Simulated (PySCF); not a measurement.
# C6H10P+: a tour of settings

Which settings matter for C6H10P+ (`C#C[P@@H+](C)CC=C`)?

Programs: PySCF 2.14.0, with density-fitted response routines of our own. Each step states its level of theory. These are calculated values for one molecule in the gas phase, unless marked as measured. Atoms count from 0, in the outputs and in this text.

## (1) The molecule as given

17 atoms, charge 1, multiplicity 1; geometry from: GFN2-xTB.

Bonds of the start (Å): C0–C1 1.20, C1–P2 1.74, P2–C3 1.80, P2–C4 1.82, C4–C5 1.51, C5–C6 1.32, C0–H7 1.05, P2–H8 1.38, C3–H9 1.09, C3–H10 1.09, C3–H11 1.09, C4–H12 1.10, C4–H13 1.10, C5–H14 1.08, C6–H15 1.08, C6–H16 1.08.

## (2) Nuclear shieldings: PBE0/pcSseg-1

The job: settings as JSON, then the geometry in Å.

```
{"job": {"kind": "nmr", "xc": "PBE0", "basis": "pcSseg-1"}, "charge": 1, "multiplicity": 1}
C      3.559834     0.541288    -0.312712
C      2.404793     0.233756    -0.451241
P      0.721741    -0.179168    -0.622692
C      0.393749    -1.810540     0.069197
C     -0.333807     1.095657     0.133427
C     -1.777939     0.783416    -0.153199
C     -2.656085     0.463886     0.778840
H      4.575834     0.802323    -0.201557
H      0.470771    -0.215520    -1.978686
H      1.006754    -2.561646    -0.429801
H     -0.661876    -2.051035    -0.065574
H      0.629157    -1.808156     1.135082
H     -0.135344     1.111949     1.210266
H     -0.052145     2.066611    -0.289058
H     -2.073565     0.862985    -1.190984
H     -2.390713     0.395689     1.821162
H     -3.688159     0.280535     0.537621
```

With the program's defaults for keys left out, this is: GIAO PBE0/pcSseg-1 NMR shielding, non-relativistic, gas phase.

The run is started by

```bash
> OMP_NUM_THREADS=1 python probes_run.py task.json out
```

One launch serves the whole session: the jobs run in the order shown.

The program printed:

```text
coarse grid: 14344 points
cycle   1  E = -575.0941541162  dE =  1.094e+00  |g| = 5.027e-01  |ddm| = 3.724e+00
cycle   2  E = -575.0651538600  dE =  2.900e-02  |g| = 5.990e-01  |ddm| = 1.294e+00
cycle   3  E = -575.1523118898  dE = -8.716e-02  |g| = 1.757e-01  |ddm| = 7.177e-01
cycle   4  E = -575.1596842013  dE = -7.372e-03  |g| = 4.839e-02  |ddm| = 1.393e-01
cycle   5  E = -575.1601767313  dE = -4.925e-04  |g| = 1.811e-02  |ddm| = 3.924e-02
cycle   6  E = -575.1602564316  dE = -7.970e-05  |g| = 3.767e-03  |ddm| = 1.628e-02
cycle   7  E = -575.1602600017  dE = -3.570e-06  |g| = 5.513e-04  |ddm| = 3.448e-03
final grid: 132896 points
cycle   8  E = -575.2054725286  dE = -3.277e-05  |g| = 7.919e-03  |ddm| = 3.353e-02
cycle   9  E = -575.2054695018  dE =  3.027e-06  |g| = 8.732e-03  |ddm| = 1.381e-02
cycle  10  E = -575.2054881699  dE = -1.867e-05  |g| = 1.516e-03  |ddm| = 7.664e-03
cycle  11  E = -575.2054887202  dE = -5.503e-07  |g| = 4.077e-04  |ddm| = 1.227e-03
cycle  12  E = -575.2054887597  dE = -3.943e-08  |g| = 1.034e-04  |ddm| = 3.604e-04
cycle  13  E = -575.2054887623  dE = -2.582e-09  |g| = 3.670e-05  |ddm| = 1.179e-04
cycle  14  E = -575.2054887626  dE = -3.322e-10  |g| = 1.099e-05  |ddm| = 4.231e-05
converged SCF energy = -575.2054887626

GIAO shielding tensors (ppm)
atom      isotropic    diamagn.    paramagn.     s11        s22        s33       span
  0 C       65.151     256.952    -191.801    -18.009    -15.987    229.449    247.458
  1 C      124.237     269.251    -145.014     36.091     43.623    292.997    256.905
  2 P      363.728     967.605    -603.877    320.067    364.881    406.236     86.169
  3 C      180.085     254.906     -74.821    174.458    175.191    190.605     16.148
  4 C      151.124     255.243    -104.119    130.850    151.670    170.851     40.000
  5 C       61.827     259.521    -197.694    -51.705     77.634    159.553    211.259
  6 C       43.504     252.979    -209.475    -77.969     48.368    160.114    238.083
  7 H       28.129      31.948      -3.819     23.418     23.450     37.520     14.102
  8 H       25.591      28.133      -2.542     21.748     23.397     31.627      9.879
  9 H       29.343      27.026       2.317     24.459     26.353     37.215     12.756
 10 H       29.371      30.142      -0.771     23.656     27.986     36.471     12.815
 11 H       29.638      29.898      -0.260     25.546     26.869     36.500     10.954
 12 H       28.405      32.219      -3.814     24.875     27.616     32.723      7.848
 13 H       27.835      29.792      -1.957     23.171     26.813     33.521     10.350
 14 H       26.012      30.582      -4.569     23.067     26.194     28.776      5.709
 15 H       25.277      30.342      -5.065     20.701     25.146     29.983      9.282
 16 H       25.186      27.175      -1.989     22.003     24.478     29.076      7.073
```

It took 26 s on 1 thread of Arm Neoverse V2, shared host; peak memory 0.8 GiB.

Shifts follow as δ = σ(reference) − σ, with reference shieldings (ppm) from runs at the same level and on the same kind of geometry: ¹H TMS 31.72, ¹³C TMS 186.9, ³¹P H3PO4 318.4. The references are single molecules in the gas phase, so shifts against H2O, NH3, PH3, H3PO4 or CFCl3 are not on the usual liquid scales and can be off by tens of ppm. Atoms listed in one row are averaged.

```csv
atoms,environment,σ (ppm),δ (ppm)
C6,terminal =CH2 carbon,43.5,143.4
C5,alkene CH,61.8,125.1
C0,terminal alkyne carbon,65.2,121.8
C1,alkyne carbon,124.2,62.7
C4,allylic sp3 CH2 bonded to P,151.1,35.8
C3,methyl carbon bonded to P,180.1,6.8
H16,hydrogen on a terminal =CH2 carbon,25.19,6.53
H15,hydrogen on a terminal =CH2 carbon,25.28,6.44
H8,hydrogen on a phosphorus bonded to 3 C,25.59,6.13
H14,hydrogen on an alkene CH,26.01,5.70
H13,hydrogen on an allylic sp3 CH2 bonded to P,27.84,3.88
H7,hydrogen on a terminal alkyne carbon,28.13,3.59
H12,hydrogen on an allylic sp3 CH2 bonded to P,28.41,3.31
"H9, H10, H11",hydrogen on a methyl carbon bonded to P,29.45,2.27
P2,"phosphorus bonded to 3 C, H",363.7,-45.4
```

Charges from the same density, by scheme (e):

```csv
atoms,Mulliken,IAO,Hirshfeld,ESP fit
C0,-0.17,-0.04,0.04,-0.11
C1,-0.07,-0.35,-0.10,-0.26
P2,0.67,1.12,0.50,0.69
C3,-0.46,-0.64,-0.11,-0.56
C4,-0.37,-0.46,-0.07,-0.38
C5,-0.29,-0.17,-0.04,-0.01
C6,-0.09,-0.27,-0.05,-0.38
```

Mayer bond orders: C0–C1 2.52, C1–P2 0.96, P2–C3 1.07, P2–C4 1.00, C4–C5 1.00, C5–C6 1.96.

Orbitals, density, ELF and potential are computed afterwards from the orbital file.

Frontier orbitals at PBE0/pcSseg-1, with the share of their density that lies nearest to each atom:

```csv
orbital,energy (eV),lies on
HOMO,-11.96,"C5, C6 about 36 % each"
LUMO,-5.28,C0 27 %; C1 20 %; P2 15 %
```

ELF in a plane through or near 8 of the atoms.

Ten even steps from ' ' (0.00) to '@' (1.00):
```
                                                        
                                                        
                                                        
                    **%%--    ..                        
                  **@@@@%%--%%@@##                      
                  **@@@@@@**@@@@@@                      
                    ++%%::::@@@@**                      
              ..      ++**++####    --......            
          ..--==++--::**##%%::  ..****==%%@@%%..        
          ::++######%%..**..==..++%%%%**@@@@@@##        
        ..==**%%**..%%----==##++**++%%++@@@@@@**        
      ..##%%**++%%::##****%%--**%%::##****##++..        
      ::%%%%****%%##++..::******##**##**::..            
        ++**==++**++::  ==@@@@%%::==****--              
              ..::::    **@@@@@@    ::::                
                        ==@@@@%%                        
                            ..                          
                                                        
                                                        
                                                        
```
The map spans 14.1 Å across and 10.1 Å up, centred on the molecule. Atoms in the plane (x, y in Å): C1 (-2.4, -0.4), P2 (-0.8, 0.1), C3 (-0.5, 1.8), C5 (1.8, -0.7), H9 (-1.3, 2.5), H10 (0.5, 2.1), H13 (0.2, -2.1), H16 (3.7, 0.0).

log10 of the density (e/Å³) in the same plane.

Values, 10 rows by 14 columns:
```
-4.0 -4.0 -4.0 -4.0 -4.0 -4.0 -4.0 -4.0 -4.0 -4.0 -4.0 -4.0 -4.0 -4.0
-4.0 -4.0 -4.0 -4.0 -4.0 -3.0 -2.6 -2.9 -3.7 -4.0 -4.0 -4.0 -4.0 -4.0
-4.0 -4.0 -4.0 -4.0 -2.9 -1.0 -0.5 -0.8 -1.8 -3.6 -4.0 -4.0 -4.0 -4.0
-4.0 -4.0 -4.0 -3.1 -2.4 -0.9  0.4  0.2 -1.2 -2.3 -2.6 -3.3 -4.0 -4.0
-4.0 -4.0 -2.7 -1.7 -1.1 -0.7  0.1 -0.7 -1.3 -0.9 -0.9 -1.7 -3.5 -4.0
-4.0 -3.5 -1.6 -0.4  0.2  0.2  0.7 -0.2 -0.1  0.2  0.0 -1.1 -3.1 -4.0
-4.0 -3.3 -1.2 -0.4 -0.3 -0.8 -0.8  0.2 -0.2 -0.4 -1.3 -2.3 -3.9 -4.0
-4.0 -4.0 -2.6 -1.9 -1.8 -2.1 -1.3 -0.3 -1.5 -1.9 -2.5 -3.6 -4.0 -4.0
-4.0 -4.0 -4.0 -3.6 -3.5 -3.8 -2.9 -2.3 -3.0 -3.6 -4.0 -4.0 -4.0 -4.0
-4.0 -4.0 -4.0 -4.0 -4.0 -4.0 -4.0 -4.0 -4.0 -4.0 -4.0 -4.0 -4.0 -4.0
```
The map spans 14.1 Å across and 10.1 Å up, centred on the molecule. Atoms in the plane (x, y in Å): C1 (-2.4, -0.4), P2 (-0.8, 0.1), C3 (-0.5, 1.8), C5 (1.8, -0.7), H9 (-1.3, 2.5), H10 (0.5, 2.1), H13 (0.2, -2.1), H16 (3.7, 0.0).

On the surface of density 0.002 e/bohr³ the electrostatic potential runs from 2.97 V near C6 to 5.83 V near H8.

## (3) Ultraviolet spectrum: PBE0/def2-SVPD

Same as in step 2 but for these lines:

```diff
@@ -1,2 +1,2 @@
-{"job": {"kind": "nmr", "xc": "PBE0", "basis": "pcSseg-1"}, "charge": 1, "multiplicity": 1}
+{"job": {"kind": "uv", "xc": "PBE0", "basis": "def2-SVPD", "nstates": 6, "ntriplets": 2}, "charge": 1, "multiplicity": 1}
 C      3.559834     0.541288    -0.312712
```

Level: TDDFT PBE0/def2-SVPD, vertical, gas phase, core orbitals frozen in the response.

The program printed:

```text
coarse grid: 14344 points
cycle   1  E = -574.8500701956  dE =  1.034e+00  |g| = 4.733e-01  |ddm| = 7.838e+00
cycle   2  E = -574.8211887371  dE =  2.888e-02  |g| = 5.676e-01  |ddm| = 2.382e+00
cycle   3  E = -574.9046734864  dE = -8.348e-02  |g| = 1.736e-01  |ddm| = 1.228e+00
cycle   4  E = -574.9119754342  dE = -7.302e-03  |g| = 4.916e-02  |ddm| = 2.653e-01
cycle   5  E = -574.9124988357  dE = -5.234e-04  |g| = 1.842e-02  |ddm| = 9.590e-02
cycle   6  E = -574.9125837225  dE = -8.489e-05  |g| = 3.685e-03  |ddm| = 3.185e-02
cycle   7  E = -574.9125872657  dE = -3.543e-06  |g| = 6.094e-04  |ddm| = 8.080e-03
final grid: 132896 points
cycle   8  E = -574.9875690722  dE = -3.402e-05  |g| = 7.827e-03  |ddm| = 1.439e-01
cycle   9  E = -574.9875657244  dE =  3.348e-06  |g| = 8.631e-03  |ddm| = 2.629e-02
cycle  10  E = -574.9875848774  dE = -1.915e-05  |g| = 1.613e-03  |ddm| = 1.418e-02
cycle  11  E = -574.9875855293  dE = -6.519e-07  |g| = 3.498e-04  |ddm| = 2.480e-03
cycle  12  E = -574.9875855592  dE = -2.993e-08  |g| = 9.788e-05  |ddm| = 7.460e-04
cycle  13  E = -574.9875855616  dE = -2.346e-09  |g| = 3.880e-05  |ddm| = 2.337e-04
cycle  14  E = -574.9875855620  dE = -3.874e-10  |g| = 1.113e-05  |ddm| = 8.110e-05
converged SCF energy = -574.9875855620

Static polarisability (au): isotropic 88.484, principal 68.964 73.409 123.078

Singlet excitations
state   eV       nm        f      main configurations
  1   5.7278    216.5   0.00699   H->L+1 0.56, H->L 0.26
  2   5.8423    212.2   0.08935   H->L 0.64, H->L+1 0.26
  3   6.0897    203.6   0.00036   H-1->L 0.61, H-2->L+1 0.16, H->L+1 0.09
  4   6.3292    195.9   0.00434   H-2->L 0.36, H-1->L+1 0.35, H-1->L 0.11
  5   6.3507    195.2   0.00184   H-2->L+1 0.55, H-1->L 0.16, H-1->L+1 0.12
  6   6.8408    181.2   0.16923   H->L+2 0.76, H->L+3 0.14

Triplet excitations (Tamm-Dancoff, eV): 4.2967 4.8104
```

Wall time 39 s (1 thread of Arm Neoverse V2, shared host); peak memory 0.87 GiB.

The orbitals next to the gap, with their largest atomic shares:

```csv
orbital,eV,atoms
HOMO−3,-14.28,"C6 26 %, C5 21 %, H15 12 %"
HOMO−2,-13.41,"C1 42 %, C0 38 %, P2 6 %"
HOMO−1,-13.39,"C1 44 %, C0 40 %, P2 5 %"
HOMO,-11.94,"C5 37 %, C6 36 %, C4 7 %"
LUMO,-5.27,"C0 28 %, C1 23 %, P2 21 %"
LUMO+1,-5.20,"C0 30 %, C1 24 %, P2 20 %"
LUMO+2,-4.37,"C6 23 %, C5 21 %, P2 15 %"
```

With each of the 6 states as a Gaussian band of 0.4 eV half-width at 1/e, the curve within the window shown has maxima at 212 nm (ε 4,000), 182 nm (ε 6,900) L/(mol cm). Beyond the last state computed it falls off for lack of states. The curve at chosen wavelengths:

nm, ε (L/mol/cm) and a bar:
```
      174       3909 #################
      177       5626 ########################
      179       6463 ############################
      182       6908 ##############################
      185       6345 ###########################
      188       5138 ######################
      190       4245 ##################
      193       3118 #############
      196       2477 ##########
      198       2349 ##########
      201       2529 ##########
      204       2986 ############
      207       3493 ###############
      209       3761 ################
      212       3953 #################
      215       3850 ################
      218       3479 ###############
      220       3127 #############
      223       2520 ##########
      226       1909 ########
      228       1537 ######
      231       1061 ####
      234        697 ##
      237        438 #
      239        314 #
      242        184
```

Leading natural transition orbitals of singlet state 6: the hole lies on C5, C6 about 35 % each; the particle on P2 24 %; H8 17 %; C1, C5, C6 about 7 % each.

Leading natural transition orbitals of singlet state 1: the hole lies on C5, C6 about 26 % each; C0, C1 about 12 % each; the particle on C0 29 %; C1 22 %; P2 15 %.

Ground-state properties from the same run:

```csv
property,computed
polarisability (Å³),13.11
HOMO–LUMO gap (eV),6.67
−ε(HOMO) (eV),11.94
```

(Continued in part 2 of 3.)
